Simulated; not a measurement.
## ClHZn, SMILES [Cl][ZnH]: an active-space calculation

Computed with the program's Python interface.

Input file `clhzn.xyz`:
```text
3

Cl    1.66800   -0.54930    0.84470
Zn   -0.15130   -0.11910   -0.09280
H    -1.52760    0.60370   -0.76510
```

`run_cas.py`:
```python
"""Static correlation in ClHZn: natural occupations of an active space."""

import dft as az

clhzn = az.Crystal.molecule_from_extxyz("clhzn.xyz")

setup = (
    clhzn.calculation()
    .basis(gaussian="def2-SVP")
    .correlation(active_electrons=2, active_orbitals=2)
)
for method in [None]:
    rep = (setup if method is None else setup.correlation(method)).run(threads=1, backend="cpu").report
    space = rep["configurations"]
    state = space["states"][0]
    print(method or "casscf", f"total {rep['free_energy_ev'] / 27.211386246:.6f} Ha, active-space state {state['energy']['hartree']:.6f} Ha, mean field {rep['reference_energy_ev'] / 27.211386246:.6f} Ha")
    print("  determinants", state["n_determinants"], " natural occupations", [round(n, 3) for n in space["natural_occupations"]])
print("effectively unpaired electrons, sum of min(n, 2 - n):", round(sum(min(n, 2 - n) for n in space["natural_occupations"]), 3))
```

```console
$ python run_cas.py
casscf total -2237.551147 Ha, active-space state -2237.551147 Ha, mean field -2237.534286 Ha
  determinants 4  natural occupations [1.965, 0.035]
effectively unpaired electrons, sum of min(n, 2 - n): 0.071
```

What to keep in mind:
- Total energies depend on the basis set; only differences at equal settings carry meaning.
- The geometry is a force-field or estimated start, not a minimum of this method, and the basis set is short of its limit. The active space starts as a window about the frontier orbitals and is then optimised, not chosen by chemistry.
- Run time: 1.7 s on 1 thread of Arm Neoverse V1, with other jobs on the host, peak memory 0.16 GiB.
